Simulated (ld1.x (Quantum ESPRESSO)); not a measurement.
**A TM potential for Te, from input to tests**

Aim: build the potential from the settings below, then test how well it stands in for the atom: other configurations, scattering, ghost states and the plane-wave cutoff that it needs.

The numbers are computed with ld1.x (Quantum ESPRESSO) 7.5 (LDA (PW92), scalar-relativistic, spin-unpolarised reference atom).

### Step 1. Settings

The settings as typed:

```
element                 : tellurium (Te, Z = 52)
type                    : norm-conserving Troullier–Martins (Kleinman–Bylander form)
frozen core             : [Kr]
valence charge          : 16
reference configuration : 4d10 5s2 5p2 (charge +2)
partial waves           : 5s (bound): rc 1.65 bohr; 5p (bound): rc 1.75 bohr; 4d (bound): rc 0.85 bohr
local potential         : the d channel
core correction         : not asked for
```

An earlier all-electron run gives the scale for the radii.

All-electron outer shells of the reference configuration (LDA (PW92), scalar-relativistic, ld1.x):

| shell | level (eV) | outermost node (bohr) | outermost maximum (bohr) |
| --- | --- | --- | --- |
| 4p | -133.68 | 0.38 | 0.74 |
| 4d | -61.09 | 0.36 | 0.81 |
| 5s | -33.07 | 0.91 | 1.75 |
| 5p | -22.59 | 0.99 | 2.04 |
| 4f | -4.86 | – | 4.15 |

### Step 2. Generation

Te.in reads:

```
 &input
   title='Te', zed=52., rel=1, dft='PW', iswitch=3,
   config='[Kr] 4d10 5s2 5p2',
   nld=3, rlderiv=1.90, eminld=-6.0, emaxld=5.0, deld=0.02
 /
 &inputp
   pseudotype=2, tm=.true., lloc=2,
   nlcc=.false.,
   file_pseudopw='Te.UPF', file_wfcaegen='ae.wfc', file_wfcncgen='nc.wfc', file_beta='beta', file_chi='chi'
 /
3
5S  1  0   2.00   0.00  1.65  1.65  0.0
5P  2  1   2.00   0.00  1.75  1.75  0.0
4D  3  2  10.00   0.00  0.85  0.85  0.0
 &test
   configts(1)='4d10 5s2 5p2'
 /
```

On the command line:

```bash
$ ld1.x < Te.in > Te.out
```

What the program wrote to Te.out (without the banner and most projector matrices):

```text
     Program LD1 v.7.5
     --------------------------- All-electron run ----------------------------

     Te
     scalar relativistic calculation

     atomic number is 52.00
     dft =PW   lsd =0 sic =0 latt =0  beta=0.20 tr2=1.0E-14
     Exchange-correlation= PW
                           (   1   4   0   0   0   0   0)
     mesh =1245 r(mesh) =  99.36066 a.u. xmin = -7.00 dx = 0.01250
     1 Ry =  13.60569312 eV, c = 137.03599908

     n l     nl                  e(Ry)          e(Ha)          e(eV)
     1 0     1S 1( 2.00)     -2323.5307     -1161.7653    -31613.2454
     2 0     2S 1( 2.00)      -357.6066      -178.8033     -4865.4852
     2 1     2P 1( 6.00)      -321.3536      -160.6768     -4372.2384
     3 0     3S 1( 2.00)       -72.2812       -36.1406      -983.4352
     3 1     3P 1( 6.00)       -60.4954       -30.2477      -823.0824
     4 0     4S 1( 2.00)       -13.4866        -6.7433      -183.4941
     4 1     4P 1( 6.00)        -9.8251        -4.9125      -133.6768
     3 2     3D 1(10.00)       -42.6229       -21.3114      -579.9135
     4 2     4D 1(10.00)        -4.4899        -2.2450       -61.0883
     5 0     5S 1( 2.00)        -2.4306        -1.2153       -33.0699
     5 1     5P 1( 2.00)        -1.6601        -0.8301       -22.5872

     final scf error:  4.4E-15 reached in  26 iterations

     Etot =  -13575.632948 Ry,   -6787.816474 Ha, -184705.895845 eV

     Ekin =   14220.676811 Ry,    7110.338406 Ha,  193482.164697 eV
     Encl =  -32780.742585 Ry,  -16390.371293 Ha, -446004.723956 eV
     Eh   =    5322.939853 Ry,    2661.469927 Ha,   72422.286157 eV
     Exc  =    -338.507028 Ry,    -169.253514 Ha,   -4605.622743 eV

     normalization and overlap integrals

     s(1S/1S) =  1.000000  <r> =   0.0278  <r2> =    0.0010  r(max) =   0.0181
     s(2S/2S) =  1.000000  <r> =   0.1200  <r2> =    0.0170  r(max) =   0.1014
     s(2P/2P) =  1.000000  <r> =   0.1048  <r2> =    0.0134  r(max) =   0.0810
     s(3S/3S) =  1.000000  <r> =   0.3226  <r2> =    0.1190  r(max) =   0.2934
     s(3P/3P) =  1.000000  <r> =   0.3206  <r2> =    0.1192  r(max) =   0.2861
     s(4S/4S) =  1.000000  <r> =   0.7644  <r2> =    0.6609  r(max) =   0.7038
     s(4P/4P) =  1.000000  <r> =   0.8208  <r2> =    0.7689  r(max) =   0.7399
     s(3D/3D) =  1.000000  <r> =   0.2970  <r2> =    0.1045  r(max) =   0.2372
     s(4D/4D) =  1.000000  <r> =   0.9691  <r2> =    1.1028  r(max) =   0.8076
     s(5S/5S) =  1.000000  <r> =   1.9692  <r2> =    4.3605  r(max) =   1.7529
     s(5P/5P) =  1.000000  <r> =   2.3316  <r2> =    6.1416  r(max) =   2.0365

     ------------------------ End of All-electron run ------------------------

     --------------------- Generating NC pseudopotential ---------------------

      Generating local pot.: lloc=2, matching radius rcloc =   0.8500

      Wfc   5S  rcut= 1.647  Using Troullier-Martins method

      Wfc   5P  rcut= 1.731  Using Troullier-Martins method

     ------------------- End of pseudopotential generation -------------------

     [... the all-electron block is printed once more ...]


     Computing logarithmic derivative in   1.90128
     Computing logarithmic derivative in   1.90128
     Computing the partial wave expansion
     R is outside the sphere for l=    0 j= 0.00
     R is outside the sphere for l=    1 j= 0.00
       no projector for channel:   2

     ---------------------- Testing the pseudopotential ----------------------

     Te
     scalar relativistic calculation

     atomic number is 52.00   valence charge is 16.00
     dft =PW   lsd =0 sic =0 latt =0  beta=0.20 tr2=1.0E-14
     mesh =1245 r(mesh) =  99.36066 xmin = -7.00 dx = 0.01250

     n l     nl             e AE (Ry)        e PS (Ry)    De AE-PS (Ry)
     3 2     4D   1(10.00)       -4.48991       -4.48983       -0.00008
     1 0     5S   1( 2.00)       -2.43060       -2.43060        0.00001
     2 1     5P   1( 2.00)       -1.66013       -1.66012       -0.00001

     eps = 6.1E-15  iter = 12

     Etot =  -13575.632948 Ry,   -6787.816474 Ha, -184705.895845 eV
     Etotps =  -187.007333 Ry,     -93.503666 Ha,   -2544.364378 eV

     Ekin =     129.272943 Ry,      64.636472 Ha,    1758.847997 eV
     Encl =    -442.488025 Ry,    -221.244012 Ha,   -6020.356276 eV
     Ehrt =     139.683320 Ry,      69.841660 Ha,    1900.488380 eV
     Ecxc =     -18.384731 Ry,      -9.192365 Ha,    -250.137004 eV
     Epseu=       4.909160 Ry,       2.454580 Ha,      66.792525 eV

     ---------------------- End of pseudopotential test ----------------------
```

Wall time 1.9 s (1 thread of Neoverse-V1, shared host). This counts the later configuration tests of the new file too.

All-electron and pseudo partial waves u(r) = r·R(r), from the program's wave files:

```tsv
r (bohr)	5p AE	5p PS	5s AE	5s PS
0.088	-0.1165	0.0040	-0.1842	0.0197
0.175	0.1692	0.0154	0.1648	0.0399
0.262	0.2191	0.0336	0.2700	0.0612
0.350	0.0531	0.0575	0.0584	0.0847
0.438	-0.1546	0.0855	-0.2100	0.1108
0.525	-0.3017	0.1156	-0.3825	0.1401
0.612	-0.3633	0.1468	-0.4284	0.1736
0.700	-0.3473	0.1786	-0.3675	0.2128
0.788	-0.2745	0.2106	-0.2368	0.2583
0.875	-0.1683	0.2428	-0.0731	0.3102
0.962	-0.0458	0.2770	0.0992	0.3695
1.050	0.0819	0.3151	0.2655	0.4365
1.138	0.2049	0.3583	0.4136	0.5091
1.225	0.3166	0.4068	0.5377	0.5832
1.312	0.4157	0.4611	0.6380	0.6552
1.400	0.5019	0.5198	0.7159	0.7204
1.487	0.5730	0.5779	0.7714	0.7720
1.575	0.6311	0.6318	0.8081	0.8081
1.662	0.6759	0.6759	0.8280	0.8280
1.750	0.7094	0.7094	0.8339	0.8339
1.838	0.7323	0.7323	0.8281	0.8281
1.925	0.7457	0.7457	0.8130	0.8130
2.012	0.7511	0.7511	0.7906	0.7906
2.100	0.7495	0.7495	0.7622	0.7622
2.188	0.7420	0.7420	0.7296	0.7296
2.275	0.7296	0.7296	0.6944	0.6944
```

### Step 3. Testing the new file in other configurations

Te.test.in reads:

```
 &input
   title='Te', zed=52., rel=1, dft='PW', iswitch=2,
   config='[Kr] 4d10 5s2 5p2'
 /
 &test
   file_pseudo='Te.UPF', nconf=10,
   configts(1)='4d10 5s2 5p2',
   configts(2)='4d10 5s2 5p4',
   configts(3)='4d10 5s2 5p3',
   configts(4)='4d10 5s2 5p1',
   configts(5)='4d10 5s2 5p3.5',
   configts(6)='4d10 5s0 5p6',
   configts(7)='4d10 5s1 5p4',
   configts(8)='4d10 5s2 5p0',
   configts(9)='4d10 5s2 5p2', lsdts(9)=1,
   configts(10)='4d10 5s2 5p4', lsdts(10)=1
 /
```

On the command line:

```bash
$ ld1.x < Te.test.in > Te.test.out
```

Te.test.out, the pseudopotential blocks:

```text
     ---------------------- Testing the pseudopotential ----------------------

     Te
     scalar relativistic calculation

     atomic number is 52.00   valence charge is 16.00
     dft =PW   lsd =0 sic =0 latt =0  beta=0.20 tr2=1.0E-14
     mesh =1245 r(mesh) =  99.36066 xmin = -7.00 dx = 0.01250

     n l     nl             e AE (Ry)        e PS (Ry)    De AE-PS (Ry)
     3 2     4D   1(10.00)       -4.48991       -4.48983       -0.00008
     1 0     5S   1( 2.00)       -2.43060       -2.43060        0.00001
     2 1     5P   1( 2.00)       -1.66013       -1.66012       -0.00001

     eps = 6.5E-16  iter = 18

     Etot =  -13575.632948 Ry,   -6787.816474 Ha, -184705.895845 eV
     Etotps =  -187.007330 Ry,     -93.503665 Ha,   -2544.364340 eV

     Ekin =     129.272946 Ry,      64.636473 Ha,    1758.848039 eV
     Encl =    -442.488024 Ry,    -221.244012 Ha,   -6020.356263 eV
     Ehrt =     139.683319 Ry,      69.841659 Ha,    1900.488368 eV
     Ecxc =     -18.384731 Ry,      -9.192365 Ha,    -250.137003 eV
     Epseu=       4.909160 Ry,       2.454580 Ha,      66.792519 eV

     ---------------------- End of pseudopotential test ----------------------

     ---------------------- Testing the pseudopotential ----------------------

     Te
     [...]
     n l     nl             e AE (Ry)        e PS (Ry)    De AE-PS (Ry)
     3 2     4D   1(10.00)       -3.06494       -3.07306        0.00813  !
     1 0     5S   1( 2.00)       -1.12876       -1.12995        0.00119
     2 1     5P   1( 4.00)       -0.44916       -0.44973        0.00057

     eps = 9.6E-15  iter = 15

     Etot =  -13577.696645 Ry,   -6788.848323 Ha, -184733.973871 eV
     Etotps =  -189.072490 Ry,     -94.536245 Ha,   -2572.462282 eV
     dEtot_ae =      -2.063697 Ry
     dEtot_ps =      -2.065161 Ry,   Delta E=       0.001464 Ry

     [...]
     ---------------------- End of pseudopotential test ----------------------

     ---------------------- Testing the pseudopotential ----------------------

     Te
     [...]
     n l     nl             e AE (Ry)        e PS (Ry)    De AE-PS (Ry)
     3 2     4D   1(10.00)       -3.73006       -3.73537        0.00531  !
     1 0     5S   1( 2.00)       -1.74434       -1.74526        0.00092
     2 1     5P   1( 3.00)       -1.02096       -1.02151        0.00054

     eps = 4.4E-16  iter =  9

     Etot =  -13576.968285 Ry,   -6788.484143 Ha, -184724.064028 eV
     Etotps =  -188.343343 Ry,     -94.171671 Ha,   -2562.541721 eV
     dEtot_ae =      -1.335337 Ry
     dEtot_ps =      -1.336013 Ry,   Delta E=       0.000676 Ry

     [...]
     ---------------------- End of pseudopotential test ----------------------

     ---------------------- Testing the pseudopotential ----------------------

     Te
     [...]
     n l     nl             e AE (Ry)        e PS (Ry)    De AE-PS (Ry)
     3 2     4D   1(10.00)       -5.32643       -5.31812       -0.00831  !
     1 0     5S   1( 2.00)       -3.17060       -3.16898       -0.00162
     2 1     5P   1( 1.00)       -2.35084       -2.34963       -0.00121

     eps = 2.7E-15  iter = 13

     Etot =  -13573.631776 Ry,   -6786.815888 Ha, -184678.668514 eV
     Etotps =  -185.006168 Ry,     -92.503084 Ha,   -2517.137151 eV
     dEtot_ae =       2.001172 Ry
     dEtot_ps =       2.001161 Ry,   Delta E=       0.000010 Ry

     [...]
     ---------------------- End of pseudopotential test ----------------------

     ---------------------- Testing the pseudopotential ----------------------

     Te
     [...]
     n l     nl             e AE (Ry)        e PS (Ry)    De AE-PS (Ry)
     3 2     4D   1(10.00)       -3.38405       -3.39107        0.00702  !
     1 0     5S   1( 2.00)       -1.42623       -1.42736        0.00113
     2 1     5P   1( 3.50)       -0.72531       -0.72592        0.00061

     eps = 5.4E-15  iter = 14

     Etot =  -13577.403996 Ry,   -6788.701998 Ha, -184729.992182 eV
     Etotps =  -188.779461 Ry,     -94.389730 Ha,   -2568.475408 eV
     dEtot_ae =      -1.771048 Ry
     dEtot_ps =      -1.772131 Ry,   Delta E=       0.001083 Ry

     [...]
     ---------------------- End of pseudopotential test ----------------------

     ---------------------- Testing the pseudopotential ----------------------

     Te
     [...]
     n l     nl             e AE (Ry)        e PS (Ry)    De AE-PS (Ry)
     3 2     4D   1(10.00)       -3.25655       -3.26451        0.00796  !
     1 0     5S   1( 0.00)       -1.23695       -1.23755        0.00060
     2 1     5P   1( 6.00)       -0.52648       -0.52673        0.00025

     eps = 2.7E-15  iter = 12

     Etot =  -13576.305954 Ry,   -6788.152977 Ha, -184715.052558 eV
     Etotps =  -187.680817 Ry,     -93.840409 Ha,   -2553.527602 eV
     dEtot_ae =      -0.673006 Ry
     dEtot_ps =      -0.673487 Ry,   Delta E=       0.000481 Ry

     [...]
     ---------------------- End of pseudopotential test ----------------------

     ---------------------- Testing the pseudopotential ----------------------

     Te
     [...]
     n l     nl             e AE (Ry)        e PS (Ry)    De AE-PS (Ry)
     3 2     4D   1(10.00)       -3.82948       -3.83449        0.00501  !
     1 0     5S   1( 1.00)       -1.80225       -1.80273        0.00049
     2 1     5P   1( 4.00)       -1.06548       -1.06573        0.00025

     eps = 2.6E-15  iter = 11

     Etot =  -13576.238194 Ry,   -6788.119097 Ha, -184714.130630 eV
     Etotps =  -187.612926 Ry,     -93.806463 Ha,   -2552.603904 eV
     dEtot_ae =      -0.605246 Ry
     dEtot_ps =      -0.605597 Ry,   Delta E=       0.000351 Ry

     [...]
     ---------------------- End of pseudopotential test ----------------------

     ---------------------- Testing the pseudopotential ----------------------

     Te
     [...]
     n l     nl             e AE (Ry)        e PS (Ry)    De AE-PS (Ry)
     3 2     4D   1(10.00)       -6.22852       -6.20892       -0.01960  !
     1 0     5S   1( 2.00)       -3.95217       -3.94818       -0.00399
     2 1     5P   1( 0.00)       -3.08034       -3.07714       -0.00320

     eps = 2.4E-15  iter = 14

     Etot =  -13570.919545 Ry,   -6785.459772 Ha, -184641.766720 eV
     Etotps =  -182.295348 Ry,     -91.147674 Ha,   -2480.254565 eV
     dEtot_ae =       4.713404 Ry
     dEtot_ps =       4.711981 Ry,   Delta E=       0.001422 Ry

     [...]
     ---------------------- End of pseudopotential test ----------------------

     ---------------------- Testing the pseudopotential ----------------------

     Te
     [...]
     n l     nl             e AE (Ry)        e PS (Ry)    De AE-PS (Ry)
     3 2     4D   1( 5.00)       -4.49506       -4.49620        0.00114
     1 0     5S   1( 1.00)       -2.47371       -2.47537        0.00166
     2 1     5P   1( 2.00)       -1.70464       -1.70558        0.00094
     3 2     4D   2( 5.00)       -4.47358       -4.47114       -0.00244
     1 0     5S   2( 1.00)       -2.36902       -2.36639       -0.00263
     2 1     5P   2( 0.00)       -1.59569       -1.59398       -0.00171

     eps = 3.9E-15  iter = 11

     Etot =  -13575.686588 Ry,   -6787.843294 Ha, -184706.625653 eV
     Etotps =  -187.062294 Ry,     -93.531147 Ha,   -2545.112173 eV
     dEtot_ae =      -0.053640 Ry
     dEtot_ps =      -0.054965 Ry,   Delta E=       0.001325 Ry

     [...]
     ---------------------- End of pseudopotential test ----------------------

     ---------------------- Testing the pseudopotential ----------------------

     Te
     [...]
     n l     nl             e AE (Ry)        e PS (Ry)    De AE-PS (Ry)
     3 2     4D   1( 5.00)       -3.06677       -3.07583        0.00906  !
     1 0     5S   1( 1.00)       -1.16028       -1.16265        0.00237
     2 1     5P   1( 3.00)       -0.48059       -0.48170        0.00111
     3 2     4D   2( 5.00)       -3.05075       -3.05726        0.00650  !
     1 0     5S   2( 1.00)       -1.08291       -1.08231       -0.00060
     2 1     5P   2( 1.00)       -0.40448       -0.40410       -0.00038

     eps = 2.0E-15  iter = 13

     Etot =  -13577.734432 Ry,   -6788.867216 Ha, -184734.487990 eV
     Etotps =  -189.111034 Ry,     -94.555517 Ha,   -2572.986695 eV
     dEtot_ae =      -2.101484 Ry
     dEtot_ps =      -2.103704 Ry,   Delta E=       0.002220 Ry

     [...]
     ---------------------- End of pseudopotential test ----------------------
```

The tests as a table, with energies relative to 4d10 5s2 5p2. Spin-polarised rows fill open shells by Hund's rule and count from the unpolarised reference.

```tsv
valence configuration	charge	ΔE all-electron (eV)	error AE − PS (meV)
4d10 5s2 5p4	0	-28.078	+20
4d10 5s2 5p3	+1	-18.168	+9.2
4d10 5s2 5p1	+3	27.227	+0.1
4d10 5s2 5p3.5	+0.5	-24.096	+15
4d10 5s0 5p6	0	-9.157	+6.5
4d10 5s1 5p4	+1	-8.235	+4.8
4d10 5s2 5p0	+4	64.129	+19
4d10 5s2 5p2 (spin-polarised)	+2	-0.730	+18
4d10 5s2 5p4 (spin-polarised)	0	-28.592	+30
```

### Step 4. Scattering by logarithmic derivatives

Taken from the files of the generation run. The phase is arctan(r·u′/u) with u = r·R, unwrapped, with energies in Ry. A pole is an energy at which the radial function vanishes at the test radius. The pseudo phase is shifted by a multiple of π to meet the all-electron one at the reference energy. Levels narrower than the energy grid can be missing from the poles. The last column is the largest difference on the grid between −1 and +1 Ry.

```tsv
channel	radius (bohr)	reference (Ry)	poles AE	poles PS	window around the reference with phases within 0.05 rad (Ry)	largest difference near zero (rad)
s	1.90	-2.43	2.00	0.96	below 0.7	0.052
p	1.90	-1.66	4.10	3.26	below 3.9	0.020
d	1.90	-4.49	-4.16	-4.16	the whole range	0.010
```

Phases (rad) along the scan:

```tsv
E (Ry)	s AE	s PS	p AE	p PS
-6.00	1.220	1.212	1.293	1.294
-5.48	1.177	1.168	1.269	1.268
-4.96	1.116	1.107	1.239	1.237
-4.44	1.026	1.016	1.201	1.198
-3.92	0.881	0.870	1.151	1.148
-3.40	0.622	0.612	1.081	1.077
-2.88	0.146	0.142	0.976	0.972
-2.36	-0.481	-0.481	0.805	0.803
-1.84	-0.926	-0.931	0.505	0.505
-1.32	-1.167	-1.179	0.003	0.002
-0.80	-1.304	-1.323	-0.562	-0.570
-0.28	-1.391	-1.418	-0.942	-0.956
0.24	-1.451	-1.488	-1.157	-1.174
0.76	-1.496	-1.548	-1.285	-1.305
1.28	-1.532	-1.607	-1.369	-1.391
1.80	-1.561	-1.681	-1.428	-1.454
2.32	-1.586	-1.814	-1.472	-1.502
2.84	-1.609	-2.297	-1.507	-1.542
3.36	-1.630	-4.066	-1.536	-1.577
3.88	-1.651	-4.465	-1.561	-1.611
4.40	-1.672	-4.578	-1.583	-1.645
4.92	-1.694	-4.635	-1.603	-1.682
```

### Step 5. Cutoff and ghost test in a Bessel basis

This step uses the generator's waves and projectors in a separate script. Basis: spherical Bessel functions vanishing at 20 bohr, q² up to the cutoff; potential fixed at the reference.

All-electron valence levels (Ry): 5s -2.4306, 5p -1.6601, 4d -4.4899. The lowest levels of each channel (Ry) by cutoff; the last column sums, over occupied levels, occupation times the distance from the level at 400 Ry. A positive value at high cutoff is not a bound level.

```tsv
cutoff (Ry)	s #1	s #2	p #1	p #2	d #1	f #1	Σ f·Δε (mRy)
8	-2.8560	-2.3140	-1.6366	-0.5607	-1.3663	-0.3308	31516.0
25	-15.9512	-2.4222	-2.1415	-1.6084	-2.9114	-0.3401	15904.1
50	-20.9362	-2.4298	-6.6826	-1.6592	-4.1807	-0.3431	3094.1
100	-21.5528	-2.4306	-7.6347	-1.6601	-4.4774	-0.3438	124.4
160	-21.5639	-2.4306	-7.6726	-1.6601	-4.4891	-0.3438	7.7
180	-21.5641	-2.4306	-7.6730	-1.6601	-4.4895	-0.3438	3.4
300	-21.5651	-2.4306	-7.6734	-1.6601	-4.4898	-0.3438	0.7
400	-21.5652	-2.4306	-7.6735	-1.6601	-4.4898	-0.3438	0.0
```

The sum stays within 10 mRy from 160 Ry and within 1 mRy from 300 Ry. The sum leaves out empty levels, which can need more. Ghost test: ghost states, bound below the all-electron valence or empty levels of the same l: s at -293.4 eV, p at -104.4 eV.

### Step 6. Results

| quantity | value |
| --- | --- |
| cutoffs for 10 and 1 mRy, occupied levels | 160 Ry and 300 Ry |
| bound ghosts | s at -293.41 eV, p at -104.40 eV |
| largest test error (AE − PS), unpolarised tests | +20 meV, for 4d10 5s2 5p4 |
| largest phase difference near zero energy, channels read | 0.052 rad |

**Reading.** A bound ghost (s, p) makes it unfit for use: electrons can fall into a state that the atom doesn't have. Atomic tests can pass in spite of a ghost, since they solve only for the levels asked. By its cutoff, 160 Ry for the looser tolerance, it is very hard. The slowest occupied level is 4d: taken alone it needs 160 Ry to come within 1 mRy, against 50 Ry for 5s. Of the channels read, s scatters worst near zero energy, by up to 0.05 rad. In the s channel the atom's pole at 2.00 Ry sits lower, at 0.96 Ry, in the pseudo curve. All of this concerns the isolated atom, not yet a solid.
